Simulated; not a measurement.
# CaHg (Pm-3m): equation of state with a fit

Where is the equilibrium volume of CaHg (Pm-3m), and how stiff is it? Aim: an equation of state with a fit, for CaHg (Pm-3m), run from a script.

Program: the Python package of the program. Level of theory: DFT PBE, plane waves, PAW. These are calculated values, not measurements.

**1. Starting point**

It takes space group Pm-3m (No. 221, cubic). Conventional cell: a = 3.755 Å, b = 3.755 Å, c = 3.755 Å, α = 90.00°, β = 90.00°, γ = 90.00°. Ca (site symmetry m-3m) is surrounded by 8 Hg at 3.25 Å. Hg (site symmetry m-3m) is surrounded by 8 Ca at 3.25 Å.

No structure file is read: the coordinates are typed or built in the script.

**2. The code**

cahg.py

```python
# -*- coding: utf-8 -*-
'''Equation of state of CaHg.'''

import dft as az
import numpy as np

vectors0 = np.array([
    [3.7547, 0.0, 0.0],
    [0.0, 3.7547, 0.0],
    [0.0, 0.0, 3.7547],
])
sites = [
    ('Ca', (0.0, 0.0, 0.0)),
    ('Hg', (0.5, 0.5, 0.5)),
]


def crystal_on(cell):
    crystal = az.Crystal(lattice=az.Lattice.of(cell))
    for symbol, position in sites:
        crystal = crystal.atom(symbol, position)
    return crystal

# uniform scaling of the cell
volumes, energies, pressures = [], [], []
for scale in np.linspace(0.92, 1.08, 7):
    cell = vectors0 * scale ** (1 / 3)
    model = (
        crystal_on(cell).calculation()
        .functional(az.Functional.PBE)
        .pseudopotentials('paw')
        .basis(450)
        .occupations(az.OccupationsMethod.FERMI_DIRAC, width=0.1)
        .kpoints(6, 6, 6)
        .stress()
    )
    data = model.run(threads=1).report
    volumes.append(abs(np.linalg.det(cell)) / len(sites))
    energies.append(data['free_energy_ev'] / len(sites))
    pressures.append(np.trace(data['stress_gpa']) / 3)
    print(f'V = {volumes[-1]:8.4f} A^3/atom  F = {energies[-1]:.5f} eV/atom  P = {pressures[-1]:8.3f} GPa')

# third-order Birch-Murnaghan: a cubic in V^(-2/3)
x = np.array(volumes) ** (-2 / 3)
poly = np.polynomial.Polynomial.fit(x, energies, 3).convert()
roots = poly.deriv().roots()
x0 = min((r.real for r in roots if abs(r.imag) < 1e-9 and poly.deriv(2)(r.real) > 0), key=lambda r: abs(r - x.mean()))
v0 = x0 ** -1.5
b0 = 4 / 9 * poly.deriv(2)(x0) * v0 ** (-7 / 3) * 160.21766
b1 = 4 + 2 / 3 * x0 * poly.deriv(3)(x0) / poly.deriv(2)(x0)
print(f'V0 = {v0:.4f} A^3/atom, B0 = {b0:.1f} GPa, dB/dP = {b1:.2f}')
```

**3. What the engine is handed**

The package turns the script's settings into the engine's input (first run):

```yaml
crystal:
  lattice:
    - [3.6517792658039387, 0.0, 0.0]
    - [0.0, 3.6517792658039387, 0.0]
    - [0.0, 0.0, 3.6517792658039387]
  atoms:
    - { symbol: Ca, position: [0.0, 0.0, 0.0] }
    - { symbol: Hg, position: [0.5, 0.5, 0.5] }
basis:
  ecutwfc: 450.0
kpoints:
  mp_grid:
    grid: [6, 6, 6]
hamiltonian:
  xc: pbe
  pseudopotentials:
    kind: paw
scf:
  occupations:
    method: fermi_dirac
    width: 0.1
output:
  stress: true
```

**4. The run**

Started as:

```
$ python cahg.py
```

Standard output:

```text
V =  24.3491 A^3/atom  F = -7815.66819 eV/atom  P =    6.035 GPa
V =  25.0549 A^3/atom  F = -7815.69109 eV/atom  P =    4.402 GPa
V =  25.7607 A^3/atom  F = -7815.70731 eV/atom  P =    2.992 GPa
V =  26.4665 A^3/atom  F = -7815.71774 eV/atom  P =    1.771 GPa
V =  27.1722 A^3/atom  F = -7815.72315 eV/atom  P =    0.712 GPa
V =  27.8780 A^3/atom  F = -7815.72421 eV/atom  P =   -0.207 GPa
V =  28.5838 A^3/atom  F = -7815.72151 eV/atom  P =   -1.003 GPa
V0 = 27.7104 A^3/atom, B0 = 34.7 GPa, dB/dP = 4.56
```

Wall time 12 s (1 thread, shared host).

**5. What changed from run to run**

The engine's inputs for some of the other runs:

Run 2, against run 1:

```diff
@@ -3,3 +3,3 @@
-    - [3.6517792658039387, 0.0, 0.0]
-    - [0.0, 3.6517792658039387, 0.0]
-    - [0.0, 0.0, 3.6517792658039387]
+    - [3.686726645379724, 0.0, 0.0]
+    - [0.0, 3.686726645379724, 0.0]
+    - [0.0, 0.0, 3.686726645379724]
```

Run 3, against run 1:

```diff
@@ -3,3 +3,3 @@
-    - [3.6517792658039387, 0.0, 0.0]
-    - [0.0, 3.6517792658039387, 0.0]
-    - [0.0, 0.0, 3.6517792658039387]
+    - [3.7210237464631586, 0.0, 0.0]
+    - [0.0, 3.7210237464631586, 0.0]
+    - [0.0, 0.0, 3.7210237464631586]
```

Run 7, against run 1:

```diff
@@ -3,3 +3,3 @@
-    - [3.6517792658039387, 0.0, 0.0]
-    - [0.0, 3.6517792658039387, 0.0]
-    - [0.0, 0.0, 3.6517792658039387]
+    - [3.8522680121921966, 0.0, 0.0]
+    - [0.0, 3.8522680121921966, 0.0]
+    - [0.0, 0.0, 3.8522680121921966]
```

Lines on the test bed's own set-up are left out of the output.

A comment line of the script is reworded here; the code is as run.

**6. What each run gave**

The 7 runs, in the order started:

| run | volume (Å³/atom) | energy from run 6 (meV/atom) | pressure (GPa) | SCF cycles | CPU time (s) |
| --- | --- | --- | --- | --- | --- |
| 1 | 24.349 | 56.02 | 6.03 | 6 | 1.6 |
| 2 | 25.055 | 33.12 | 4.40 | 6 | 1.4 |
| 3 | 25.761 | 16.90 | 2.99 | 6 | 1.4 |
| 4 | 26.466 | 6.47 | 1.77 | 7 | 1.8 |
| 5 | 27.172 | 1.07 | 0.71 | 6 | 1 |
| 6 | 27.878 | 0.00 | -0.21 | 6 | 1.3 |
| 7 | 28.584 | 2.70 | -1.00 | 6 | 1.3 |

Energies are free energies F = E - TS of the smeared occupations. 

**7. Summary of results**

| quantity | value |
| --- | --- |
| runs compared | 7 |
| range of energy | 56.02 meV/atom |
| lowest point, volume (Å³/atom) | 27.878 |
| equilibrium volume (fit) | 27.71 Å³/atom |
| bulk modulus (fit) | 35 GPa |

**Reading.** A third-order Birch-Murnaghan fit through the 7 points has its minimum at 27.71 Å³ an atom, 4.7 % above the typed cell, with a bulk modulus of 35 GPa and dB/dP = 4.6. From that minimum the energy rises by 56.1 meV an atom on the compressed side and 2.8 meV on the expanded side. The window is off centre, so dB/dP is rough. Notes:
- The mesh is modest for a metal, so energies can be off by several to tens of meV an atom and pressures by half a GPa or more; differences at equal mesh fare better.
- Pressure is positive in compression.
- Spin-orbit coupling, which matters for elements this heavy, is left out.
- The structure comes from a database of computed cells and needn't be a stable or known phase.
